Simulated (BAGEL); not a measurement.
# One shape, several levels: F2HO2V (SMILES [O]=[V]([OH])([F])[F])

Aim: a comparison of 4 runs (HF/6-31G*, B3LYP/6-31G*, PBE0/6-31G*, RI-MP2/6-31G*) of F2HO2V. 

Program for the calculation: BAGEL 1.2.2.

## Step 1: Starting point

F2HO2V has 6 atoms, charge 0, and is taken as a singlet. SMILES: `[O]=[V]([OH])([F])[F]`. The coordinates come from a PBE0-D4/def2-TZVP relaxation.

Bond lengths: O1–V2 1.547 Å, V2–O3 1.740 Å, V2–F4 1.723 Å, V2–F5 1.723 Å, O3–H6 0.963 Å. Angles: O1–V2–O3 108.3°, O1–V2–F4 109.1°, O1–V2–F5 109.1°, O3–V2–F4 109.9°, O3–V2–F5 109.9°, F4–V2–F5 110.4°, V2–O3–H6 123.0°.

## Step 2: A single-point energy at HF/6-31G(d) (density fitting with qzvpp-jkfit, spherical functions) (run 1)

File calc.json:

```json
{ "bagel" : [

{
  "title" : "molecule",
  "basis" : "6-31gs.json",
  "df_basis" : "qzvpp-jkfit",
  "angstrom" : true,
  "geometry" : [
    { "atom" : "O", "xyz" : [      -1.305300,      -0.128400,       0.919300 ] },
    { "atom" : "V", "xyz" : [      -0.290000,       0.188500,      -0.203700 ] },
    { "atom" : "O", "xyz" : [       1.240700,      -0.516700,       0.229200 ] },
    { "atom" : "F", "xyz" : [      -0.853200,      -0.493300,      -1.682400 ] },
    { "atom" : "F", "xyz" : [      -0.128000,       1.897400,      -0.352000 ] },
    { "atom" : "H", "xyz" : [       1.377800,      -1.011400,       1.043400 ] }
  ]
},

{
  "title" : "hf"
},

{
  "title" : "print",
  "file" : "orbitals.molden",
  "orbitals" : true
}

]}
```

The basis set 6-31G* is read from a file made from the Basis Set Exchange's data (not shown).

Launch:

```
$ BAGEL_NUM_THREADS=1 BAGEL calc.json > calc.out
```

The program printed:

```text
* using 1 threads per process

  ===============================================================
  ===============================================================

  *** Geometry ***

  { "atom" : "O", "xyz" : [     -2.466660,     -0.242641,      1.737225 ] },
  { "atom" : "V", "xyz" : [     -0.548021,      0.356213,     -0.384937 ] },
  { "atom" : "O", "xyz" : [      2.344583,     -0.976421,      0.433125 ] },
  { "atom" : "F", "xyz" : [     -1.612314,     -0.932202,     -3.179275 ] },
  { "atom" : "F", "xyz" : [     -0.241885,      3.585566,     -0.665184 ] },
  { "atom" : "H", "xyz" : [      2.603665,     -1.911269,      1.971740 ] },

  Number of auxiliary basis functions:      590

  Since a DF basis is specified, we compute 2- and 3-index integrals:
    o Being stored without compression. Storage requirement is 0.040 GB

  Number of basis functions:       92
  Number of electrons      :       58

    * METHOD: MOLECULE                             0.65

  *** RHF ***

  === Nuclear Repulsion ===
   343.0034034373

      * DIIS with orbital gradients will be used.

  === RHF iteration (6-31gs.json) ===
      0      -1291.04051251          0.03843832           0.15
      1      -1284.07377148          0.14398369           0.18
      2      -1291.91669251          0.01399821           0.14
      3      -1292.00465308          0.00508527           0.15
      4      -1292.01681055          0.00141403           0.14
      5      -1292.01812833          0.00037163           0.15
      6      -1292.01832323          0.00020873           0.15
      7      -1292.01844786          0.00015796           0.15
      8      -1292.01854865          0.00008351           0.15
      9      -1292.01858419          0.00003622           0.15
     10      -1292.01858885          0.00002602           0.13
     11      -1292.01859028          0.00001213           0.13
     12      -1292.01859053          0.00000614           0.14
     13      -1292.01859060          0.00000400           0.14
     14      -1292.01859062          0.00000193           0.13
     15      -1292.01859063          0.00000107           0.13
     16      -1292.01859063          0.00000078           0.13
     17      -1292.01859063          0.00000059           0.14
     18      -1292.01859063          0.00000039           0.14
     19      -1292.01859063          0.00000025           0.15
     20      -1292.01859063          0.00000020           0.14
     21      -1292.01859063          0.00000012           0.14
     22      -1292.01859063          0.00000007           0.14
     23      -1292.01859063          0.00000005           0.13
     24      -1292.01859063          0.00000004           0.14
     25      -1292.01859063          0.00000002           0.14
     26      -1292.01859063          0.00000002           0.14
     27      -1292.01859063          0.00000002           0.14
     28      -1292.01859063          0.00000001           0.14
    * SCF iteration converged.

    * Permanent dipole moment:
           (   -0.512674,     0.513732,    -0.643609) a.u.

    * METHOD: HF                                   4.48

    * METHOD: PRINT                                0.02

  ===============================================================
```

Wall time 5.4 s (1 thread of Intel Xeon Platinum 8259CL at 2.50GHz (Skylake/Cascade Lake), shared host); peak memory 0.17 GiB.

## Step 3: A single-point energy at B3LYP/6-31G(d) (density fitting with qzvpp-jkfit, spherical functions) (run 2)

File job.json:

```json
{ "bagel": [

{
  "title": "molecule",
  "basis": "6-31gs.json",
  "df_basis": "qzvpp-jkfit",
  "angstrom": "true",
  "geometry": [
    { "atom": "O", "xyz": [   -1.305300,   -0.128400,    0.919300 ] },
    { "atom": "V", "xyz": [   -0.290000,    0.188500,   -0.203700 ] },
    { "atom": "O", "xyz": [    1.240700,   -0.516700,    0.229200 ] },
    { "atom": "F", "xyz": [   -0.853200,   -0.493300,   -1.682400 ] },
    { "atom": "F", "xyz": [   -0.128000,    1.897400,   -0.352000 ] },
    { "atom": "H", "xyz": [    1.377800,   -1.011400,    1.043400 ] }
  ]
},
{
  "title": "ks",
  "xc_func": "b3lyp"
},
{
  "title": "print",
  "file": "orbitals.molden",
  "orbitals": "true"
}

]}
```

The basis set 6-31G* is read from a file made from the Basis Set Exchange's data (not shown).

Launch:

```
$ BAGEL_NUM_THREADS=1 BAGEL job.json > job.out
```

The program printed:

```text
* using 1 threads per process

  ===============================================================
  ===============================================================

  *** Geometry ***

  { "atom" : "O", "xyz" : [     -2.466660,     -0.242641,      1.737225 ] },
  { "atom" : "V", "xyz" : [     -0.548021,      0.356213,     -0.384937 ] },
  { "atom" : "O", "xyz" : [      2.344583,     -0.976421,      0.433125 ] },
  { "atom" : "F", "xyz" : [     -1.612314,     -0.932202,     -3.179275 ] },
  { "atom" : "F", "xyz" : [     -0.241885,      3.585566,     -0.665184 ] },
  { "atom" : "H", "xyz" : [      2.603665,     -1.911269,      1.971740 ] },

  Number of auxiliary basis functions:      590

  Since a DF basis is specified, we compute 2- and 3-index integrals:
    o Being stored without compression. Storage requirement is 0.040 GB

  Number of basis functions:       92
  Number of electrons      :       58

    * METHOD: MOLECULE                             0.62

  *** Kohn-Sham DFT ***

    * Removing 10991 points whose weight is below 1.00e-10
    * Grid points: 78445

  === Nuclear Repulsion ===
   343.0034034373

       - DIIS with orbital gradients will be used.

  === KS iteration (b3lyp / 6-31gs.json) ===
      0      -1155.17336015          0.16843642           0.59
      1      -1221.53166610          0.16528977           0.52
      2      -1146.78621459          0.28624484           0.51
      3      -1258.95540353          0.16435662           0.55
      4      -1280.75993506          0.15123638           0.54
      5      -1292.23483382          0.07591467           0.52
      6      -1284.42569162          0.15059760           0.53
      7      -1281.46881610          0.10106760           0.49
      8      -1292.75733388          0.05548697           0.50
      9      -1291.68630428          0.08495513           0.49
     10      -1293.87316562          0.04875561           0.49
     11      -1293.36283609          0.05902394           0.50
     12      -1293.49901494          0.05411840           0.51
     13      -1294.63175182          0.01989264           0.50
     14      -1294.80648635          0.01012780           0.49
     15      -1294.85578851          0.00210963           0.50
     16      -1294.85740570          0.00135278           0.49
     17      -1294.85827919          0.00021344           0.50
     18      -1294.85830065          0.00010385           0.49
     19      -1294.85830537          0.00004468           0.49
     20      -1294.85830563          0.00004107           0.49
     21      -1294.85830617          0.00002818           0.49
     22      -1294.85830657          0.00000727           0.48
     23      -1294.85830657          0.00000799           0.50
     24      -1294.85830660          0.00000230           0.48
     25      -1294.85830660          0.00000175           0.49
     26      -1294.85830660          0.00000124           0.48
     27      -1294.85830660          0.00000027           0.48
     28      -1294.85830660          0.00000027           0.49
     29      -1294.85830660          0.00000018           0.49
     30      -1294.85830660          0.00000008           0.48
     31      -1294.85830660          0.00000002           0.49
     32      -1294.85830660          0.00000002           0.49
     33      -1294.85830660          0.00000001           0.48
    * SCF iteration converged.

    * Permanent dipole moment:
           (   -0.535329,     0.474710,    -0.561202) a.u.

    * METHOD: KS                                  17.66

    * METHOD: PRINT                                0.02

  ===============================================================
```

It took 19 s on 1 thread of Intel Xeon Platinum 8259CL at 2.50GHz (Skylake/Cascade Lake), shared host; peak memory 0.39 GiB.

## Step 4: The energy at PBE0/6-31G(d) (density fitting with qzvpp-jkfit, spherical functions) (run 3)

calc.json, as its differences from that of step 2:

```diff
@@ -18,3 +18,4 @@
 {
-  "title" : "hf"
+  "title" : "ks",
+  "xc_func" : "pbe0"
 },
```

The basis set 6-31G* is read from a file made from the Basis Set Exchange's data (not shown).

Launch:

```
$ BAGEL_NUM_THREADS=1 BAGEL calc.json > calc.out
```

The program printed:

```text
* using 1 threads per process

  ===============================================================
  ===============================================================

  *** Geometry ***

  { "atom" : "O", "xyz" : [     -2.466660,     -0.242641,      1.737225 ] },
  { "atom" : "V", "xyz" : [     -0.548021,      0.356213,     -0.384937 ] },
  { "atom" : "O", "xyz" : [      2.344583,     -0.976421,      0.433125 ] },
  { "atom" : "F", "xyz" : [     -1.612314,     -0.932202,     -3.179275 ] },
  { "atom" : "F", "xyz" : [     -0.241885,      3.585566,     -0.665184 ] },
  { "atom" : "H", "xyz" : [      2.603665,     -1.911269,      1.971740 ] },

  Number of auxiliary basis functions:      590

  Since a DF basis is specified, we compute 2- and 3-index integrals:
    o Being stored without compression. Storage requirement is 0.040 GB

  Number of basis functions:       92
  Number of electrons      :       58

    * METHOD: MOLECULE                             0.61

  *** Kohn-Sham DFT ***

    * Removing 10991 points whose weight is below 1.00e-10
    * Grid points: 78445

  === Nuclear Repulsion ===
   343.0034034373

       - DIIS with orbital gradients will be used.

  === KS iteration (pbe0 / 6-31gs.json) ===
      0      -1154.81748562          0.16803416           0.58
      1      -1221.68142168          0.16387609           0.51
      2      -1149.07839617          0.29290017           0.52
      3      -1257.48063433          0.16512505           0.59
      4      -1279.58771771          0.15427492           0.54
      5      -1292.09698987          0.06919148           0.54
      6      -1284.41847946          0.14493266           0.52
      7      -1282.10658622          0.09935713           0.47
      8      -1292.96532496          0.03983964           0.49
      9      -1293.19836394          0.05263408           0.48
     10      -1294.00918310          0.02630485           0.48
     11      -1294.01313231          0.02453653           0.49
     12      -1294.26785397          0.00422894           0.48
     13      -1294.27417548          0.00263731           0.47
     14      -1294.27786005          0.00058755           0.47
     15      -1294.27805555          0.00018881           0.47
     16      -1294.27807053          0.00012758           0.47
     17      -1294.27807799          0.00003228           0.47
     18      -1294.27807823          0.00002240           0.48
     19      -1294.27807850          0.00000162           0.49
     20      -1294.27807850          0.00000135           0.48
     21      -1294.27807850          0.00000129           0.47
     22      -1294.27807850          0.00000039           0.47
     23      -1294.27807850          0.00000044           0.47
     24      -1294.27807850          0.00000021           0.47
     25      -1294.27807850          0.00000009           0.47
     26      -1294.27807850          0.00000001           0.47
     27      -1294.27807850          0.00000001           0.47
     28      -1294.27807850          0.00000001           0.47
    * SCF iteration converged.

    * Permanent dipole moment:
           (   -0.530114,     0.479738,    -0.573051) a.u.

    * METHOD: KS                                  14.93

    * METHOD: PRINT                                0.02

  ===============================================================
```

It took 16 s on 1 thread of Intel Xeon Platinum 8259CL at 2.50GHz (Skylake/Cascade Lake), shared host; peak memory 0.4 GiB.

## Step 5: A single-point energy at RI-MP2/6-31G(d) (density fitting with qzvpp-jkfit, spherical functions) (run 4)

calc.json, as its differences from that of step 4:

```diff
@@ -18,4 +18,3 @@
 {
-  "title" : "ks",
-  "xc_func" : "pbe0"
+  "title" : "hf"
 },
@@ -23,5 +22,4 @@
 {
-  "title" : "print",
-  "file" : "orbitals.molden",
-  "orbitals" : true
+  "title" : "mp2",
+  "ncore" : 9
 }
```

The basis set 6-31G* is read from a file made from the Basis Set Exchange's data (not shown).

Launch:

```
$ BAGEL_NUM_THREADS=1 BAGEL calc.json > calc.out
```

The program printed:

```text
* using 1 threads per process

  ===============================================================
  ===============================================================

  *** Geometry ***

  { "atom" : "O", "xyz" : [     -2.466660,     -0.242641,      1.737225 ] },
  { "atom" : "V", "xyz" : [     -0.548021,      0.356213,     -0.384937 ] },
  { "atom" : "O", "xyz" : [      2.344583,     -0.976421,      0.433125 ] },
  { "atom" : "F", "xyz" : [     -1.612314,     -0.932202,     -3.179275 ] },
  { "atom" : "F", "xyz" : [     -0.241885,      3.585566,     -0.665184 ] },
  { "atom" : "H", "xyz" : [      2.603665,     -1.911269,      1.971740 ] },

  Number of auxiliary basis functions:      590

  Since a DF basis is specified, we compute 2- and 3-index integrals:
    o Being stored without compression. Storage requirement is 0.040 GB

  Number of basis functions:       92
  Number of electrons      :       58

    * METHOD: MOLECULE                             0.62

  *** RHF ***

  === Nuclear Repulsion ===
   343.0034034373

      * DIIS with orbital gradients will be used.

  === RHF iteration (6-31gs.json) ===
      0      -1291.04051251          0.03843832           0.15
      1      -1284.07377148          0.14398369           0.15
      2      -1291.91669251          0.01399821           0.14
      3      -1292.00465308          0.00508527           0.13
      4      -1292.01681055          0.00141403           0.14
      5      -1292.01812833          0.00037163           0.14
      6      -1292.01832323          0.00020873           0.14
      7      -1292.01844786          0.00015796           0.14
      8      -1292.01854865          0.00008351           0.14
      9      -1292.01858419          0.00003622           0.16
     10      -1292.01858885          0.00002602           0.14
     11      -1292.01859028          0.00001213           0.14
     12      -1292.01859053          0.00000614           0.14
     13      -1292.01859060          0.00000400           0.13
     14      -1292.01859062          0.00000193           0.13
     15      -1292.01859063          0.00000107           0.14
     16      -1292.01859063          0.00000078           0.13
     17      -1292.01859063          0.00000059           0.14
     18      -1292.01859063          0.00000039           0.14
     19      -1292.01859063          0.00000025           0.15
     20      -1292.01859063          0.00000020           0.13
     21      -1292.01859063          0.00000012           0.13
     22      -1292.01859063          0.00000007           0.13
     23      -1292.01859063          0.00000005           0.13
     24      -1292.01859063          0.00000004           0.13
     25      -1292.01859063          0.00000002           0.14
     26      -1292.01859063          0.00000002           0.13
     27      -1292.01859063          0.00000002           0.13
     28      -1292.01859063          0.00000001           0.13
    * SCF iteration converged.

    * Permanent dipole moment:
           (   -0.512674,     0.513732,    -0.643609) a.u.

    * METHOD: HF                                   4.38

  *** RHF ***

  === Nuclear Repulsion ===
   343.0034034373

      * DIIS with orbital gradients will be used.

  === RHF iteration (6-31gs.json) ===
      0      -1292.01859063          0.00000001           0.13
    * SCF iteration converged.

    * Permanent dipole moment:
           (   -0.512674,     0.513732,    -0.643609) a.u.

  === DF-MP2 calculation ===

    * freezing 9 orbitals
    * 3-index integral transformation done
    * assembly done

      MP2 correlation energy:   -1.2187766109      0.11

      MP2 total energy:       -1293.2373672431

    * METHOD: MP2                                  0.41

  ===============================================================
```

Run time: 5.7 s. Hardware: 1 thread of Intel Xeon Platinum 8259CL at 2.50GHz (Skylake/Cascade Lake), shared host; peak memory 0.17 GiB.

## Step 6: All runs side by side

```csv
run,level,frozen core orbitals,energy (Eh),dipole moment (D),HOMO energy (eV),LUMO energy (eV),wall time
1,"HF/6-31G* (density fitting with qzvpp-jkfit, spherical functions)",–,-1292.018591,2.47,-15.28,0.65,5.4 s
2,"B3LYP/6-31G* (density fitting with qzvpp-jkfit, spherical functions)",–,-1294.858307,2.31,-10.20,-3.38,19 s
3,"PBE0/6-31G* (density fitting with qzvpp-jkfit, spherical functions)",–,-1294.278078,2.33,-10.56,-3.17,16 s
4,"RI-MP2/6-31G* (density fitting with qzvpp-jkfit, spherical functions)",9,-1293.237367,–,–,–,5.7 s
```

## Step 7: Summary of results

| quantity | value |
| --- | --- |
| run 4: total energy | -1293.23737 Eh |
| run 4: correlation energy (9 core orbitals frozen) | -1218.8 mEh |

**Reading.** Among the runs that give it from their own density at one geometry, the dipole moment runs from 2.31 D (B3LYP/6-31G*) to 2.47 D (HF/6-31G*). Among the runs that give it from their own density at one geometry, the HOMO–LUMO gap runs from 6.82 eV (B3LYP/6-31G*) to 15.93 eV (HF/6-31G*). Exact exchange widens orbital gaps. Totals of different functionals can't be ranked against each other. All runs together took 46 s, the longest 19 s.
